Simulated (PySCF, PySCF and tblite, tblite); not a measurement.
# C₅H₆OS: a path driven as rotation about a bond, and NMR exchange, part 2 of 2

PySCF and tblite. Atoms count from 0. The steps go on from the part before.

### Step 8. Shieldings, saddle of leg 1: PBE0/pcSseg-1

What the job is given:

```
{"job": {"kind": "nmr", "xc": "PBE0", "basis": "pcSseg-1", "pop": false}, "charge": 0, "multiplicity": 1}
C     -2.014807    -0.465973     0.231900
C     -0.628671     0.053639     0.085228
C     -0.236246     1.314140    -0.258992
O      1.104007     1.413961    -0.292472
C      1.588956     0.200209     0.031076
S      3.335642     0.001868     0.127747
C      0.574866    -0.675029     0.282198
H     -2.183998    -1.292808    -0.456299
H     -2.174973    -0.833985     1.244088
H     -2.736445     0.319203     0.023851
H     -0.798033     2.195596    -0.496340
H      3.494982    -0.528454    -1.087464
H      0.674720    -1.702365     0.565480
```

The log of the run:

```text
coarse grid: 11864 points
cycle   1  E = -666.9288760487  dE =  1.315e+00  |g| = 4.652e-01  |ddm| = 3.539e+00
cycle   2  E = -666.9083893941  dE =  2.049e-02  |g| = 5.864e-01  |ddm| = 8.632e-01
cycle   3  E = -666.9772928894  dE = -6.890e-02  |g| = 7.885e-02  |ddm| = 4.556e-01
cycle   4  E = -666.9784896834  dE = -1.197e-03  |g| = 3.313e-02  |ddm| = 1.020e-01
cycle   5  E = -666.9787352356  dE = -2.456e-04  |g| = 1.078e-02  |ddm| = 4.127e-02
cycle   6  E = -666.9787608911  dE = -2.566e-05  |g| = 3.416e-03  |ddm| = 1.261e-02
cycle   7  E = -666.9787634917  dE = -2.601e-06  |g| = 5.811e-04  |ddm| = 3.038e-03
final grid: 111232 points
cycle   8  E = -667.0330727642  dE = -1.932e-05  |g| = 1.196e-02  |ddm| = 3.173e-02
cycle   9  E = -667.0330301442  dE =  4.262e-05  |g| = 1.903e-02  |ddm| = 2.365e-02
cycle  10  E = -667.0330999697  dE = -6.983e-05  |g| = 2.745e-03  |ddm| = 1.569e-02
cycle  11  E = -667.0331016878  dE = -1.718e-06  |g| = 2.769e-04  |ddm| = 2.691e-03
cycle  12  E = -667.0331017006  dE = -1.273e-08  |g| = 1.382e-04  |ddm| = 3.624e-04
cycle  13  E = -667.0331017053  dE = -4.737e-09  |g| = 2.826e-05  |ddm| = 1.484e-04
cycle  14  E = -667.0331017055  dE = -1.723e-10  |g| = 1.273e-05  |ddm| = 3.972e-05
converged SCF energy = -667.0331017055

GIAO shielding tensors (ppm)
atom      isotropic    diamagn.    paramagn.     s11        s22        s33       span
  0 C      174.582     244.047     -69.465    163.184    171.192    189.369     26.185
  1 C       56.654     262.712    -206.058    -22.783     39.767    152.976    175.759
  2 C       40.024     252.482    -212.458    -31.214     50.702    100.585    131.800
  3 O       14.281     398.998    -384.718   -108.927    -63.393    215.162    324.090
  4 C       42.994     260.111    -217.117    -27.627     73.682     82.927    110.553
  5 S      591.767    1053.716    -461.949    462.560    483.738    829.004    366.444
  6 C       58.003     252.136    -194.133    -30.886     63.594    141.300    172.186
  7 H       29.481      28.359       1.122     24.769     27.676     35.999     11.230
  8 H       29.436      28.082       1.354     24.728     27.613     35.966     11.238
  9 H       29.648      28.436       1.212     24.633     28.633     35.679     11.046
 10 H       24.399      32.151      -7.753     21.511     25.420     26.264      4.753
 11 H       28.217      28.171       0.047     20.558     25.763     38.331     17.772
 12 H       24.928      33.854      -8.926     22.418     23.919     28.447      6.029
```

It took 16 s on 1 thread of Intel Xeon Platinum 8488C, shared host; peak memory 0.69 GiB.

In short: HOMO -6.63 eV, LUMO -0.16 eV; dipole 2.17 D.

### Step 9. Shieldings, end: PBE0/pcSseg-1

What the job is given:

```
{"job": {"kind": "nmr", "xc": "PBE0", "basis": "pcSseg-1", "pop": false}, "charge": 0, "multiplicity": 1}
C     -2.052778    -0.380897     0.331117
C     -0.637459    -0.013254     0.058941
C     -0.157427     1.161120    -0.432967
O      1.193027     1.124785    -0.542140
C      1.576092    -0.091516    -0.113005
S      3.287757    -0.463262    -0.127582
C      0.503541    -0.838699     0.269784
H     -2.336370    -1.252939    -0.256064
H     -2.181847    -0.629279     1.383413
H     -2.713538     0.444233     0.079654
H     -0.642428     2.067135    -0.734812
H      3.636555     0.730826    -0.599428
H      0.522532    -1.838604     0.649536
```

The log of the run:

```text
coarse grid: 11864 points
cycle   1  E = -666.9245872774  dE =  1.322e+00  |g| = 4.766e-01  |ddm| = 3.552e+00
cycle   2  E = -666.8975647465  dE =  2.702e-02  |g| = 6.106e-01  |ddm| = 8.989e-01
cycle   3  E = -666.9752453817  dE = -7.768e-02  |g| = 8.261e-02  |ddm| = 5.098e-01
cycle   4  E = -666.9766648898  dE = -1.420e-03  |g| = 3.628e-02  |ddm| = 1.084e-01
cycle   5  E = -666.9769547666  dE = -2.899e-04  |g| = 1.220e-02  |ddm| = 3.809e-02
cycle   6  E = -666.9769831464  dE = -2.838e-05  |g| = 3.513e-03  |ddm| = 1.217e-02
cycle   7  E = -666.9769853420  dE = -2.196e-06  |g| = 1.369e-03  |ddm| = 4.080e-03
final grid: 111232 points
cycle   8  E = -667.0314907973  dE = -1.520e-05  |g| = 1.295e-02  |ddm| = 3.266e-02
cycle   9  E = -667.0314327459  dE =  5.805e-05  |g| = 2.135e-02  |ddm| = 2.683e-02
cycle  10  E = -667.0315232223  dE = -9.048e-05  |g| = 2.750e-03  |ddm| = 1.808e-02
cycle  11  E = -667.0315250080  dE = -1.786e-06  |g| = 2.541e-04  |ddm| = 2.756e-03
cycle  12  E = -667.0315250193  dE = -1.124e-08  |g| = 1.280e-04  |ddm| = 3.315e-04
cycle  13  E = -667.0315250232  dE = -3.962e-09  |g| = 2.882e-05  |ddm| = 1.382e-04
cycle  14  E = -667.0315250234  dE = -2.005e-10  |g| = 1.124e-05  |ddm| = 4.084e-05
converged SCF energy = -667.0315250234

GIAO shielding tensors (ppm)
atom      isotropic    diamagn.    paramagn.     s11        s22        s33       span
  0 C      174.538     243.896     -69.358    162.878    171.397    189.339     26.461
  1 C       56.187     262.488    -206.300    -25.230     42.918    150.874    176.103
  2 C       44.331     252.610    -208.280    -23.400     58.159     98.233    121.633
  3 O       36.375     400.359    -363.984    -48.162    -35.468    192.757    240.919
  4 C       36.950     261.865    -224.915    -33.952     54.966     89.836    123.788
  5 S      545.077    1053.771    -508.694    308.468    502.347    824.417    515.950
  6 C       73.788     251.402    -177.614     -9.935     80.638    150.661    160.596
  7 H       29.487      28.078       1.409     24.770     27.602     36.089     11.318
  8 H       29.487      28.095       1.392     24.761     27.621     36.081     11.320
  9 H       29.660      28.470       1.189     24.663     28.623     35.692     11.029
 10 H       24.571      32.550      -7.979     21.845     25.333     26.536      4.691
 11 H       27.697      28.234      -0.536     20.760     26.769     35.562     14.802
 12 H       25.516      33.534      -8.018     22.716     25.148     28.685      5.969
```

Wall time 18 s (1 thread of Intel Xeon Platinum 8488C, shared host); peak memory 0.74 GiB.

Key values: HOMO -5.92 eV, LUMO 0.42 eV; dipole 1.07 D.

### Step 10. Kinetics and line shapes

What the job is given:

```
{"job": {"smiles": "Cc1coc(S)c1", "charge": 0, "mult": 1, "motion": "rotation", "what": "aryl ether", "atoms": [4, 5], "drives": [{"terms": [["t", [3, 4, 5, 11], 0.5], ["t", [6, 4, 5, 11], 0.5]], "by": 180, "n": 12}], "study": "path", "level": {"kind": "nmr", "xc": "PBE0", "basis": "pcSseg-1"}, "fields": [200, 300, 600], "first": 3, "seed": 638, "refine": {"xc": "PBE0", "basis": "def2-SVP"}, "kind": "path"}, "charge": 0, "multiplicity": 1}
C     -1.965066    -0.496575     0.253575
C     -0.615339     0.090683     0.038111
C     -0.296227     1.391458    -0.205394
O      1.040331     1.543913    -0.347976
C      1.581682     0.326466    -0.194208
S      3.324622     0.203796    -0.328189
C      0.622153    -0.612523     0.045796
H     -2.170544    -1.258141    -0.497237
H     -2.021143    -0.967702     1.233823
H     -2.726216     0.276081     0.189564
H     -0.897364     2.272976    -0.298765
H      3.348514    -1.109366    -0.113541
H      0.770209    -1.660579     0.206713
```

The log of the run:

```text
stationary points (kcal/mol above the start)
  n  kind          group   xTB      DFT    lowest mode
  0  minimum      Cs       0.00     0.00      83.0
  1  saddle       C1       1.72    -1.74    -168.3
  2  minimum      Cs      -0.66    -0.76      81.4

GFN2-xTB energies: T/K, barrier G, reaction G (kcal/mol), k forward, k back (1/s)
 150.00     1.41    -0.70   5.43e+10   5.17e+09
 200.00     1.48    -0.70   2.01e+11   3.45e+10
 250.00     1.57    -0.70   4.45e+11   1.08e+11
 298.15     1.67    -0.70   7.46e+11   2.28e+11
 350.00     1.79    -0.70   1.11e+12   4.04e+11
 400.00     1.92    -0.70   1.48e+12   6.11e+11
 500.00     2.23    -0.71   2.22e+12   1.09e+12

PBE0/pcSseg-1 + D3(BJ) energies: T/K, barrier G, reaction G (kcal/mol), k forward, k back (1/s)
 150.00    -2.04    -0.80   5.81e+15   3.92e+14
 200.00    -1.97    -0.80   1.19e+15   1.57e+14
 250.00    -1.89    -0.80   4.64e+14   9.18e+13
 298.15    -1.79    -0.80   2.53e+14    6.5e+13
 350.00    -1.66    -0.81   1.59e+14   4.99e+13
 400.00    -1.53    -0.81   1.14e+14   4.13e+13
 500.00    -1.23    -0.81   7.16e+13   3.17e+13
```

Barriers by level (kcal/mol; entropies in cal/(mol K)). Zero-point and thermal terms come from xTB in every row. ΔG‡ leaves symmetry out; the rate counts equivalent paths (a factor of 2); effective ΔG‡, where given, is the barrier that would give that rate by Eyring's equation alone:

```tsv
level	ΔE‡	with zero-point	ΔH‡	ΔS‡	ΔG‡ (298 K)	ΔE of reaction	k at 298 K (1/s)	effective ΔG‡
GFN2-xTB	1.71	1.36	0.99	-2.3	1.67	-0.66	7.5e+11	1.26
PBE0/pcSseg-1 + D3(BJ)	-1.74	-2.09	-2.46	-2.3	-1.79	-0.76	–	–
```

Where the barrier is not positive, the rates in the log have no meaning.

### Step 11. Outcome

What follows sums up all 2 parts.

| quantity | value |
| --- | --- |
| barrier (GFN2-xTB) | ΔE‡ 1.7 kcal/mol |
| xTB's saddle at PBE0/pcSseg-1 + D3(BJ) | -1.7 kcal/mol from the start, -2.1 with zero-point energy |
| stages that failed or stayed incomplete | 1 |

In words: No rate or coalescence follows from it. The DFT refinement failed, so xTB geometries stand.
